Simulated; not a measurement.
## CH₅NSiTe, SMILES N=C[Te][SiH3]: a rigid scan of one bond length, step by step

Computed with the DFT code, driven from Python.

The cells in order, each with its output:

```python
import dft as az
import matplotlib.pyplot as plt
import numpy as np
```

```python
GEOMETRY = """
N     0.29530    1.72620   -1.37340
C     0.79420    1.40560   -0.28690
Te    1.56680   -0.54190   -0.08250
Si   -0.53680   -1.34980    0.71720
H     0.18580    1.11500   -2.20020
H     0.85290    2.11950    0.54290
H    -1.59030   -1.12570   -0.32210
H    -0.48900   -2.78190    1.00740
H    -0.99020   -0.61330    1.98040
"""

system = az.Crystal.molecule()
for line in GEOMETRY.strip().splitlines():
    symbol, *xyz = line.split()
    system = system.atom(symbol, [float(v) for v in xyz])

symbols = [site.symbol for site in system.cartesian_sites]
start = np.array([site.position_ang for site in system.cartesian_sites])
axis = (start[7] - start[3]) / np.linalg.norm(start[7] - start[3])
moving = [7]
lengths, energies = [1.287, 1.345, 1.404, 1.462, 1.52, 1.579, 1.637, 1.725], []
for length in lengths:
    xyz = start.copy()
    xyz[moving] += (length - np.linalg.norm(start[7] - start[3])) * axis
    point = az.Crystal.molecule()
    for symbol, place in zip(symbols, xyz):
        point = point.atom(symbol, place.tolist())
    model = (
        point.calculation()
        .basis(gaussian="def2-SVP")
        .functional("B3LYP", dispersion="d4")
    )
    report = model.run().report
    energies.append(report["free_energy_ev"])
    print(f"r = {length:6.3f} A  E = {energies[-1]:.5f} eV  <S^2> = {abs(report['mean_field']['state']['spin_squared']):.3f}")
```

    r =  1.287 A  E = -17776.58363 eV  <S^2> = 0.000
    r =  1.345 A  E = -17776.85239 eV  <S^2> = 0.000
    r =  1.404 A  E = -17777.01180 eV  <S^2> = 0.000
    r =  1.462 A  E = -17777.08035 eV  <S^2> = 0.000
    r =  1.520 A  E = -17777.08073 eV  <S^2> = 0.000
    r =  1.579 A  E = -17777.02716 eV  <S^2> = 0.000
    r =  1.637 A  E = -17776.93431 eV  <S^2> = 0.000
    r =  1.725 A  E = -17776.74178 eV  <S^2> = 0.000

```python
fit = np.polynomial.Polynomial.fit(lengths, np.array(energies) - min(energies), 4).convert()
roots = [r.real for r in fit.deriv().roots() if abs(r.imag) < 1e-9 and fit.deriv(2)(r.real) > 0]
r_e = min(roots, key=lambda r: abs(r - lengths[int(np.argmin(energies))]))
print(f"minimum of the fit at {r_e:.4f} A, force constant {fit.deriv(2)(r_e):.2f} eV/A^2")
plt.figure(figsize=(4.5, 3))
plt.plot(lengths, np.array(energies) - min(energies), "o-")
plt.xlabel("bond length (A)")
plt.ylabel("E - E(min) (eV)")
plt.tight_layout()
plt.savefig("scan.png", dpi=100)
```

    minimum of the fit at 1.4903 A, force constant 17.85 eV/A^2

Total energies depend on the basis set; only differences at equal settings carry meaning. The rest of the molecule is held rigid at a force-field or estimated start geometry, and the basis set is modest; single-reference methods fail as a bond breaks. def2 sets replace the cores of elements past krypton by effective core potentials. b3lyp holds the VWN-RPA fit, as in Gaussian; the form of ORCA and Turbomole is b3lyp5. The orbitals are restricted, so S² is zero by construction. Run time: 36 s on 1 thread of Arm Neoverse V1, on a shared host, peak memory 0.31 GiB.
